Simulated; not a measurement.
# C on a two-dimensional sheet of NbSeS of the 1H type: an adsorbate along a line and in height, part 2 of 2

A grid of calculations on C on a two-dimensional sheet of NbSeS of the 1H type (3 atoms of substrate and one adsorbate in a 1 × 1 cell), to see where the energy is lowest and how it rises around there.

DFT PBE+D3(BJ), scalar-relativistic, plane waves, PAW.

## (10) Grid point (1.95 Å, 2.37 Å)

Input file input.yaml:

```yaml
crystal:
  lattice:
    - [3.3773692121, 0.0, 0.0]
    - [-1.688684606, 2.9248875357, 0.0]
    - [0.0, 0.0, 20.2427109261]
  atoms:
    - { symbol: Nb, position: [0.0, 0.0, 0.2833078999] }
    - { symbol: S, position: [0.3333333333, 0.6666666667, 0.3577935264] }
    - { symbol: Se, position: [0.3333333333, 0.6666666667, 0.1976019919] }
    - { symbol: C, position: [0.6666666667, 0.3333333333, 0.4748727066], spin: 2.0 }
basis:
  ecutwfc: 420
kpoints:
  mp_grid: { grid: [9, 9, 1] }
hamiltonian:
  xc: pbe
  dispersion: d3bj
scf:
  occupations: { method: gaussian, width: 0.1 }
output:
  forces: true
  eigenvalues: true
  populations: true
magnetization:
  spin_polarized: true
efield:
  axis: 3
  dipole_correction: true
  ramp_width: 0.04
```

On the command line:

```bash
> dft run input.yaml --threads 1 --pin off --max-ram 3072MiB --backend cpu --events-out ev --progress --plain --runs-dir out
```

Log, shortened:

```text
[...]
SCF converged after 12 iterations
Magnetization: 1.7407 μB (20.3703 up, 18.6297 down)
Absolute magnetization: 1.9739 μB (∫|ρ↑−ρ↓|, with the PAW one-centre terms)
Spin contamination: 0.2009 ħ² per cell (⟨S²⟩ above its minimum at these occupations)
Per-site moments (μB) at R_I (Å): [(-0.01734314321420013, 1.0167636610270445), (-0.03870518471285224, 1.0167636610270445), (-0.0002624938833413438, 1.076629324779191), (1.5730443638753906, 1.2659857927670226)]
Free energy (F): -11171.192493 eV
[...]
E sigma→0 (E₀):  -11171.184329 eV
Entropy (-TS):   -0.016328 eV (-4.082 meV/atom)
Fermi energy:    -0.270286 eV
Dipole field:    D = -0.019567 V/Å  (p = -0.021623 e·Å, saw-weighted, corrected)
Work function:   Φ+ = 5.9822 eV   Φ− = 5.5861 eV
Levels:          The Fermi level and band energies are counted from a zero that moves with the ramp; work functions are not
[...]
--- Forces (eV/Å), atoms counted from 1 ---
  atom   1  Nb     0.00000000    -0.00000000     0.09277992
  atom   2  S      0.00000000    -0.00000000     0.27074896
  atom   3  Se     0.00000000    -0.00000000    -0.02376984
  atom   4  C      0.00000000     0.00000000    -0.33974424
[...]
--- Band table (eV; the first three rows and the last of 24) ---
  k-point 0 ↑: bands = ["-55.1943", "-47.2798", "-47.2798", "-47.2455", "-47.2455", "-47.2318", "-31.3185", "-31.1447", "-31.1447", "-14.0463", "-12.9653", "-9.9688", "-5.3638", "-2.7044", "-2.7044", "-2.2123", "-1.1362", "-1.1362", "-0.7198", "0.4257", "0.4257", "0.9600", "2.6792", [...]
--- Löwdin populations: 4 sites ---
  site symbol       q [e]    m [muB]
     0     Nb     12.6559    -0.0423
     1      S      6.0429    -0.0736
     2     Se     16.0790     0.0056
     3      C      4.0439     1.8459
  spilling = 0.004570 (of n_electrons = 39.000000)
```

Run time: 13 s. Hardware: 1 thread of Intel Xeon Platinum 8488C (Sapphire Rapids), shared host; peak memory 0.55 GiB.

Read from this run: work function 5.98 eV (top face), 5.59 eV (bottom face); dipole along +c -0.022 e·Å per cell.

## (11) Point (1.95 Å, 3.57 Å)

input.yaml: that of step 10 with these lines changed.

```diff
@@ -9,3 +9,3 @@
     - { symbol: Se, position: [0.3333333333, 0.6666666667, 0.1976019919] }
-    - { symbol: C, position: [0.6666666667, 0.3333333333, 0.4748727066], spin: 2.0 }
+    - { symbol: C, position: [0.6666666667, 0.3333333333, 0.5341533041], spin: 2.0 }
 basis:
```

On the command line:

```bash
> dft run input.yaml --threads 1 --pin off --max-ram 3072MiB --backend cpu --events-out ev --progress --plain --runs-dir out
```

Log, shortened:

```text
[...]
SCF converged after 14 iterations
Magnetization: 1.9856 μB (20.4928 up, 18.5072 down)
Absolute magnetization: 2.0192 μB (∫|ρ↑−ρ↓|, with the PAW one-centre terms)
Spin contamination: 0.0667 ħ² per cell (⟨S²⟩ above its minimum at these occupations)
Per-site moments (μB) at R_I (Å): [(-0.004851742373374882, 1.0167636610270445), (-0.0025676848375603, 1.0167636610270445), (0.0008232540109912163, 1.076629324779191), (1.7774502598981905, 1.3931648000060077)]
Free energy (F): -11170.956898 eV
[...]
E sigma→0 (E₀):  -11170.948966 eV
Entropy (-TS):   -0.015864 eV (-3.966 meV/atom)
Fermi energy:    -0.394694 eV
Dipole field:    D = -0.031547 V/Å  (p = -0.034862 e·Å, saw-weighted, corrected)
Work function:   Φ+ = 6.2442 eV   Φ− = 5.6056 eV
Levels:          The Fermi level and band energies are counted from a zero that moves with the ramp; work functions are not
[...]
--- Forces (eV/Å), atoms counted from 1 ---
  atom   1  Nb    -0.00000000    -0.00000000     0.07673133
  atom   2  S      0.00000000    -0.00000000     0.02945387
  atom   3  Se     0.00000000    -0.00000000    -0.00832703
  atom   4  C     -0.00000000     0.00000000    -0.09782814
[...]
--- Band table (eV; the first three rows and the last of 24) ---
  k-point 0 ↑: bands = ["-55.3335", "-47.3779", "-47.3779", "-47.3420", "-47.3420", "-47.3277", "-31.4469", "-31.2812", "-31.2812", "-14.0286", "-12.8844", "-9.9177", "-5.4035", "-2.7020", "-2.7020", "-1.9944", "-1.2235", "-1.2235", "-1.2120", "0.4868", "0.5223", "0.5223", "2.6343", [...]
--- Löwdin populations: 4 sites ---
  site symbol       q [e]    m [muB]
     0     Nb     12.6215    -0.0103
     1      S      6.0995    -0.0083
     2     Se     16.0885     0.0025
     3      C      4.0121     1.9993
  spilling = 0.004574 (of n_electrons = 39.000000)
```

Wall time 14 s (1 thread of Intel Xeon Platinum 8488C (Sapphire Rapids), shared host); peak memory 0.55 GiB.

From the log: work function 6.24 eV (top face), 5.61 eV (bottom face); dipole along +c -0.035 e·Å per cell.

## (12) The map

55 points were computed, and 17 have no value (skipped by design, atoms too close, or no result). Energies in eV, from the lowest computed point:

```
height of C4 above the plane of S2 (Å) ↓, position of C4 along the long diagonal of the hexagonal surface cell, from above S2 (Å) →  0.00  0.65  1.30  1.95  2.60  3.25  3.90  4.55  5.20
                                                                                                                               3.57  2.41  2.41  2.41  2.41  2.41  2.41  2.41  2.41  2.41
                                                                                                                               2.87  2.20  2.25  2.29  2.31  2.30  2.31  2.32  2.30  2.25
                                                                                                                               2.37  1.50  1.70  2.07  2.17  2.14  2.14  2.19  2.04  1.70
                                                                                                                               1.97  0.62  0.94  1.64  2.02  1.86  1.80  1.92  1.55  0.92
                                                                                                                               1.40  1.91  0.62  0.78  1.69  1.04  0.70  0.93  0.29  0.49
                                                                                                                               0.84     –     –  0.56  0.94  0.41  0.02  0.22  0.00     –
                                                                                                                               0.27     –     –     –  0.22  0.08  0.56     –     –     –
                                                                                                                              −0.30     –     –     –  0.05     –     –     –     –     –
```

Geometry at the lowest point:

```xyz
4
Lattice="3.377 0.000 0.000 -1.689 2.925 0.000 0.000 0.000 20.243" Properties=species:S:1:pos:R:3 pbc="T T T"
Nb    0.000    0.000    5.735
S     0.000    1.950    7.243
Se    0.000    1.950    4.000
C     3.940   -0.325    8.083
```

On the same grid, work function of the top face (eV):

| height of C4 above the plane of S2 (Å) ↓, position of C4 along the long diagonal of the hexagonal surface cell, from above S2 (Å) → | 0.00 | 0.65 | 1.30 | 1.95 | 2.60 | 3.25 | 3.90 | 4.55 | 5.20 |
| --- | --- | --- | --- | --- | --- | --- | --- | --- | --- |
| 3.57 | 6.19 | 6.21 | 6.24 | 6.24 | 6.24 | 6.26 | 6.27 | 6.25 | 6.21 |
| 2.87 | 5.59 | 5.79 | 6.07 | 6.13 | 6.12 | 6.17 | 6.24 | 6.11 | 5.78 |
| 2.37 | 6.01 | 5.67 | 5.81 | 5.98 | 5.96 | 5.93 | 6.06 | 5.79 | 5.67 |
| 1.97 | 6.42 | 6.13 | 5.87 | 5.86 | 5.78 | 5.54 | 5.70 | 5.64 | 6.01 |
| 1.40 | 7.91 | 6.96 | 5.99 | 5.57 | 5.38 | 5.45 | 5.24 | 5.58 | 6.97 |
| 0.84 | – | – | 5.64 | 5.26 | 5.71 | 6.30 | 5.78 | 6.84 | – |
| 0.27 | – | – | – | 4.98 | 4.51 | 4.93 | – | – | – |
| −0.30 | – | – | – | 4.26 | – | – | – | – | – |

## (13) Summary of results

The summary covers parts 1 to 2.

```
                                            quantity                                                                            value
                                        lowest point                                         (4.55 Å, 0.84 Å) [nearest 1 S at 1.55 Å]
highest computed point (blank points may lie higher)                                       (3.90 Å, 3.57 Å), 2.41 eV above the lowest
                  work function of the top face (eV)  4.26 at (1.95 Å, −0.30 Å) to 7.91 at (0.00 Å, 1.40 Å); 6.84 at the lowest point
                                 time for all points                                                  21 min on 1 thread, shared host
```

**Reading.** The lowest computed point is at (4.55 Å, 0.84 Å) [nearest 1 S at 1.55 Å]. The highest computed point, (3.90 Å, 3.57 Å), lies 2.41 eV above the lowest. Between some neighbouring points the energy changes steeply, from close contacts of the rigid frames or a change of state; the map doesn't tell which. The host is rigid and the atom is kept to this plane, so wells and barriers of the map are not those of diffusion. The gap on the mesh closes on part of the grid. Some metallic runs here have no spin polarisation while others do, so their energies compare only roughly.
